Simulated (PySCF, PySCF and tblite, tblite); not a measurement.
# C₂H₈GeN₂: a scan of pyramidal angle, part 4 of 4

PySCF and tblite. Atoms count from 0.

## 17. Couplings, coordinate held at -20.5: B3LYP/pcseg-1+pcJ-1

What the job is given:

```
{"job": {"kind": "j", "xc": "B3LYP", "basis": {"default": "pcseg-1", "H": "pcJ-1", "N": "pcJ-1"}, "nuclei": ["H", "N"], "every": 2, "pop": false}, "charge": 0, "multiplicity": 1}
C      2.151875     0.040265    -0.002499
C      1.161095    -0.142955     0.851833
Ge    -0.751559     0.146525     0.444029
N     -0.982601     1.442326    -0.786118
N     -1.675190    -1.294148    -0.195696
H      1.973138     0.388137    -1.009288
H      3.186446    -0.138106     0.253743
H      1.389022    -0.493347     1.850382
H     -1.487621     0.512972     1.712741
H     -1.591869     1.265090    -1.566889
H     -0.218678     2.037339    -1.058164
H     -1.307739    -1.707074    -1.042636
H     -1.828567    -2.040434     0.467555
```

Standard output:

```text
coarse grid: 47792 points
cycle   1  E = -2267.2341835037  dE = -2.645e-01  |g| = 6.943e-01  |ddm| = 3.176e+00
cycle   2  E = -2267.1206690052  dE =  1.135e-01  |g| = 1.002e+00  |ddm| = 1.408e+00
cycle   3  E = -2267.3385358391  dE = -2.179e-01  |g| = 8.903e-02  |ddm| = 8.962e-01
cycle   4  E = -2267.3401403434  dE = -1.605e-03  |g| = 3.987e-02  |ddm| = 1.233e-01
cycle   5  E = -2267.3405432821  dE = -4.029e-04  |g| = 1.050e-02  |ddm| = 4.338e-02
cycle   6  E = -2267.3405666100  dE = -2.333e-05  |g| = 4.458e-03  |ddm| = 1.213e-02
cycle   7  E = -2267.3405720121  dE = -5.402e-06  |g| = 4.888e-04  |ddm| = 4.347e-03
final grid: 100416 points
cycle   8  E = -2267.3405912211  dE =  1.903e-08  |g| = 7.094e-04  |ddm| = 1.989e-03
cycle   9  E = -2267.3405909627  dE =  2.584e-07  |g| = 1.229e-03  |ddm| = 1.659e-03
cycle  10  E = -2267.3405913514  dE = -3.887e-07  |g| = 1.106e-04  |ddm| = 1.043e-03
cycle  11  E = -2267.3405913546  dE = -3.234e-09  |g| = 2.387e-05  |ddm| = 1.287e-04
cycle  12  E = -2267.3405913548  dE = -1.291e-10  |g| = 5.207e-06  |ddm| = 2.445e-05
converged SCF energy = -2267.3405913548

Indirect spin-spin couplings (Hz)
  i      j    bonds     total        FC       PSO       DSO        SD
  3 N    4 N    2      1.855     1.972    -0.099    -0.014    -0.004
  3 N    6 H    4      0.166     0.098    -0.053     0.116     0.005
  3 N    7 H    3     -1.898    -2.141    -0.036     0.266     0.013
  3 N    8 H    2    -12.793   -13.132     0.031     0.288     0.020
  3 N    9 H    1    -81.268   -77.277    -3.049    -0.484    -0.458
  3 N   10 H    1    -80.207   -76.100    -3.146    -0.479    -0.482
  3 N   11 H    3      0.455     0.413    -0.029     0.070     0.002
  3 N   12 H    3     -3.061    -3.281    -0.123     0.340     0.003
  4 N    5 H    4      0.209     0.100     0.008     0.079     0.021
  4 N    7 H    3     -0.006    -0.146     0.002     0.156    -0.018
  4 N    8 H    2    -14.334   -14.609     0.047     0.205     0.023
  4 N    9 H    3     -0.526    -0.531     0.039    -0.064     0.030
  4 N   10 H    3     -2.599    -2.756    -0.128     0.290    -0.005
  4 N   11 H    1    -69.165   -65.061    -3.210    -0.453    -0.440
  4 N   12 H    1    -71.367   -67.277    -3.191    -0.447    -0.453
  5 H    6 H    2      1.661     2.132     2.715    -3.187         -
  5 H    7 H    3     20.340    21.726     1.613    -2.999         -
  5 H    8 H    4     -1.436     0.874     0.563    -2.873         -
  5 H    9 H    5      0.193     0.031     0.330    -0.168         -
  5 H   10 H    5      0.816    -0.068    -1.450     2.333         -
  5 H   12 H    5     -0.607     0.028     0.662    -1.297         -
  6 H    7 H    3     14.955    15.203     0.152    -0.401         -
  6 H    8 H    4      2.577     3.796     0.665    -1.883         -
  6 H    9 H    5     -0.429     0.081     0.915    -1.424         -
  6 H   10 H    5     -0.239    -0.026     0.272    -0.485         -
  6 H   11 H    5     -0.394    -0.032     0.342    -0.703         -
  6 H   12 H    5     -0.516    -0.019     0.565    -1.062         -
  7 H    8 H    3     -1.470    -1.418     0.026    -0.078         -
  7 H    9 H    4     -0.673     0.753     1.196    -2.622         -
  7 H   10 H    4     -1.131    -0.292     0.674    -1.513         -
  7 H   11 H    4     -0.671     0.016     0.642    -1.329         -
  7 H   12 H    4     -0.341    -0.077     0.063    -0.327         -
  8 H    9 H    3     -0.182     1.740     1.216    -3.138         -
  8 H   10 H    3     -0.152     1.804     1.272    -3.228         -
  8 H   11 H    3      9.174    11.806     1.853    -4.485         -
  8 H   12 H    3     -0.506    -0.337     0.163    -0.332         -
  9 H   10 H    2     -5.092    -7.296     6.211    -4.007         -
  9 H   11 H    4      0.358     0.021    -0.411     0.748         -
  9 H   12 H    4     -0.832    -0.281     1.502    -2.053         -
 10 H   11 H    4     -0.767    -0.216     0.997    -1.548         -
 10 H   12 H    4      0.184     1.561     1.746    -3.123         -
 11 H   12 H    2     -8.226   -10.445     5.756    -3.538         -
```

Run time: 25 s. Hardware: 1 thread of INTEL XEON PLATINUM 8581C at 2.30GHz, shared host; peak memory 0.87 GiB.

Key values: HOMO -6.57 eV, LUMO -0.47 eV; dipole 2.03 D.

## 18. Couplings, coordinate held at 20.8: B3LYP/pcseg-1+pcJ-1

What the job is given:

```
{"job": {"kind": "j", "xc": "B3LYP", "basis": {"default": "pcseg-1", "H": "pcJ-1", "N": "pcJ-1"}, "nuclei": ["H", "N"], "every": 2, "pop": false}, "charge": 0, "multiplicity": 1}
C      2.157935     0.030457     0.025503
C      1.159502    -0.154770     0.870359
Ge    -0.734186     0.142500     0.423023
N     -0.811133     1.265224    -0.986273
N     -1.674250    -1.301345    -0.168928
H      1.979314     0.388578    -0.976405
H      3.189206    -0.156836     0.288911
H      1.373322    -0.519577     1.867646
H     -1.493193     0.577771     1.668185
H     -1.677198     1.348283    -1.492930
H     -0.325189     2.146199    -0.967496
H     -1.354247    -1.673050    -1.052995
H     -1.758615    -2.072156     0.478441
```

Standard output:

```text
coarse grid: 47792 points
cycle   1  E = -2267.2365858116  dE = -2.607e-01  |g| = 6.943e-01  |ddm| = 3.171e+00
cycle   2  E = -2267.1177722314  dE =  1.188e-01  |g| = 1.011e+00  |ddm| = 1.380e+00
cycle   3  E = -2267.3409412040  dE = -2.232e-01  |g| = 8.673e-02  |ddm| = 8.854e-01
cycle   4  E = -2267.3424449862  dE = -1.504e-03  |g| = 4.046e-02  |ddm| = 1.211e-01
cycle   5  E = -2267.3428577009  dE = -4.127e-04  |g| = 1.046e-02  |ddm| = 4.379e-02
cycle   6  E = -2267.3428808563  dE = -2.316e-05  |g| = 4.600e-03  |ddm| = 1.233e-02
cycle   7  E = -2267.3428866244  dE = -5.768e-06  |g| = 4.411e-04  |ddm| = 4.447e-03
final grid: 100416 points
cycle   8  E = -2267.3429153945  dE = -4.888e-09  |g| = 6.545e-04  |ddm| = 1.707e-03
cycle   9  E = -2267.3429151717  dE =  2.227e-07  |g| = 1.141e-03  |ddm| = 1.551e-03
cycle  10  E = -2267.3429155066  dE = -3.349e-07  |g| = 9.872e-05  |ddm| = 9.649e-04
cycle  11  E = -2267.3429155092  dE = -2.574e-09  |g| = 2.188e-05  |ddm| = 1.155e-04
cycle  12  E = -2267.3429155093  dE = -1.146e-10  |g| = 5.866e-06  |ddm| = 2.347e-05
converged SCF energy = -2267.3429155093

Indirect spin-spin couplings (Hz)
  i      j    bonds     total        FC       PSO       DSO        SD
  3 N    4 N    2      4.428     4.550    -0.101    -0.011    -0.010
  3 N    6 H    4      0.175     0.112    -0.049     0.105     0.007
  3 N    7 H    3     -3.010    -3.234    -0.045     0.266     0.002
  3 N    8 H    2     -0.762    -1.169    -0.002     0.380     0.029
  3 N    9 H    1    -80.680   -76.732    -3.024    -0.481    -0.443
  3 N   10 H    1    -80.305   -76.230    -3.128    -0.477    -0.469
  3 N   11 H    3      0.098     0.090     0.008    -0.010     0.010
  3 N   12 H    3     -5.280    -5.477    -0.135     0.336    -0.004
  4 N    5 H    4      0.221     0.104     0.004     0.091     0.022
  4 N    6 H    4      0.163     0.114    -0.040     0.138    -0.050
  4 N    7 H    3     -0.006    -0.137    -0.004     0.151    -0.017
  4 N    8 H    2    -15.167   -15.439     0.054     0.199     0.019
  4 N    9 H    3     -0.008    -0.009     0.019    -0.028     0.011
  4 N   10 H    3     -5.034    -5.214    -0.142     0.327    -0.004
  4 N   11 H    1    -69.355   -65.319    -3.148    -0.461    -0.427
  4 N   12 H    1    -71.650   -67.516    -3.229    -0.451    -0.455
  5 H    6 H    2      2.271     2.767     2.720    -3.216         -
  5 H    7 H    3     20.075    21.457     1.612    -2.993         -
  5 H    8 H    4     -1.420     0.874     0.556    -2.851         -
  5 H   10 H    5      0.741     0.016    -0.827     1.552         -
  5 H   12 H    5     -0.612     0.028     0.632    -1.272         -
  6 H    7 H    3     14.930    15.180     0.152    -0.402         -
  6 H    8 H    4      2.415     3.637     0.668    -1.890         -
  6 H    9 H    5     -0.531     0.005     1.102    -1.638         -
  6 H   10 H    5     -0.258    -0.005     0.438    -0.692         -
  6 H   11 H    5     -0.463    -0.075     0.369    -0.757         -
  6 H   12 H    5     -0.500    -0.017     0.531    -1.014         -
  7 H    8 H    3     -1.663    -1.541     0.052    -0.173         -
  7 H   10 H    4     -1.099    -0.218     0.722    -1.603         -
  7 H   11 H    4     -0.688     0.040     0.690    -1.418         -
  7 H   12 H    4     -0.268    -0.074    -0.003    -0.191         -
  8 H    9 H    3     -3.467    -1.994     0.711    -2.185         -
  8 H   10 H    3     -3.194    -1.732     0.732    -2.194         -
  8 H   11 H    3      8.471    11.118     1.839    -4.486         -
  8 H   12 H    3     -1.042    -0.708     0.299    -0.633         -
  9 H   10 H    2     -5.331    -7.506     6.191    -4.016         -
  9 H   11 H    4      0.353     0.071    -0.106     0.387         -
  9 H   12 H    4     -0.858    -0.239     1.548    -2.167         -
 10 H   11 H    4     -0.915    -0.302     1.497    -2.110         -
 10 H   12 H    4      1.897     3.300     1.819    -3.222         -
 11 H   12 H    2     -8.140   -10.359     5.754    -3.535         -
```

Run time: 25 s. Hardware: 1 thread of INTEL XEON PLATINUM 8581C at 2.30GHz, shared host; peak memory 0.87 GiB.

Key values: HOMO -6.65 eV, LUMO -0.38 eV; dipole 0.69 D.

## 19. The scan in numbers

What the job is given:

```
{"job": {"smiles": "C=[CH][GeH]([NH2])[NH2]", "charge": 0, "mult": 1, "motion": "pyramidal angle", "what": "nitrogen", "atoms": [3], "drives": [{"terms": [["t", [10, 2, 9, 3], 0.3333333333333333], ["t", [2, 9, 10, 3], 0.3333333333333333], ["t", [9, 10, 2, 3], 0.3333333333333333]], "values": [-1.3, -1, -0.7, -0.35, 0, 0.35, 0.7, 1, 1.3], "scaled": true}], "study": "scan", "seed": 554, "jobs": [{"kind": "nmr", "xc": "PBE", "basis": "pcSseg-1", "every": 1}, {"kind": "j", "xc": "B3LYP", "basis": {"default": "pcseg-1", "H": "pcJ-1", "N": "pcJ-1"}, "nuclei": ["H", "N"], "every": 2}], "xc": "PBE", "basis": "pcSseg-1", "kind": "scan"}, "charge": 0, "multiplicity": 1}
C      2.155312     0.026837     0.030603
C      1.156873    -0.159739     0.875403
Ge    -0.731385     0.140346     0.410625
N     -0.774367     1.235907    -1.039638
N     -1.675249    -1.305438    -0.170134
H      1.973685     0.385993    -0.970250
H      3.187072    -0.158802     0.292641
H      1.367206    -0.521235     1.874364
H     -1.502934     0.609208     1.637104
H     -1.688151     1.351277    -1.454390
H     -0.356935     2.148434    -0.928171
H     -1.356309    -1.677378    -1.054579
H     -1.759206    -2.074923     0.478695
```

Standard output:

```text
coordinate    xTB      DFT (kcal/mol)
   -36.90    2.339    2.087
   -29.00    1.590    2.045
   -20.50    1.582    2.316
   -10.20    1.731    2.505
     0.20    1.580    2.237
    10.60    1.044    1.746
    20.80    0.325    0.783
    29.20    0.000    0.082
    37.00    0.553    0.000
```

Shieldings (ppm) of atoms that vary much, hydrogens weighed ten times:

| coordinate (°) | DFT energy (kcal/mol) | Ge2 | N3 | H8 | N4 | H9 |
| --- | --- | --- | --- | --- | --- | --- |
| -36.9 | 2.09 | 1260 | 259.8 | 26.40 | 240.5 | 32.17 |
| -29.0 | 2.04 | 1264 | 262.6 | 26.29 | 242.0 | 32.01 |
| -20.5 | 2.32 | 1268 | 265.0 | 26.17 | 242.8 | 31.94 |
| -10.2 | 2.50 | 1272 | 266.5 | 26.05 | 243.3 | 31.89 |
| 0.2 | 2.24 | 1275 | 266.1 | 25.97 | 243.7 | 31.84 |
| 10.6 | 1.75 | 1274 | 265.0 | 25.92 | 244.8 | 31.76 |
| 20.8 | 0.78 | 1272 | 261.9 | 25.89 | 245.2 | 31.69 |
| 29.2 | 0.08 | 1269 | 258.8 | 25.88 | 245.5 | 31.67 |
| 37.0 | 0.00 | 1262 | 256.5 | 25.87 | 245.5 | 31.72 |

Couplings (Hz) that vary most among those listed at every point:

| coordinate (°) | N3–H9 | N3–H10 | N3–H8 | H9–H10 | N3–N4 | H8–H10 |
| --- | --- | --- | --- | --- | --- | --- |
| -36.9 | -64.1 | -63.5 | -14.1 | -10.4 | 0.3 | 0.9 |
| -20.5 | -81.3 | -80.2 | -12.8 | -5.1 | 1.9 | -0.2 |
| 0.2 | -89.3 | -88.3 | -6.7 | -2.7 | 3.9 | -2.4 |
| 20.8 | -80.7 | -80.3 | -0.8 | -5.3 | 4.4 | -3.2 |
| 37.0 | -64.1 | -64.3 | 2.3 | -10.5 | 3.7 | -1.8 |

## 20. Results

The summary covers parts 1 to 4.

```
                   quantity                        value
energy range along the scan  DFT 2.50, xTB 2.34 kcal/mol
            range of σ(Ge2)             1260 to 1275 ppm
```

The coupling N3–H9 swings from -89.3 to -64.1 Hz along the coordinate. The DFT energy changes by 2.50 kcal/mol over the points computed, against kT of 0.59 kcal/mol at 298 K.

Hardware used for the timed runs behind this: one thread of Intel Xeon Platinum 8581C. The machines were shared with other jobs.
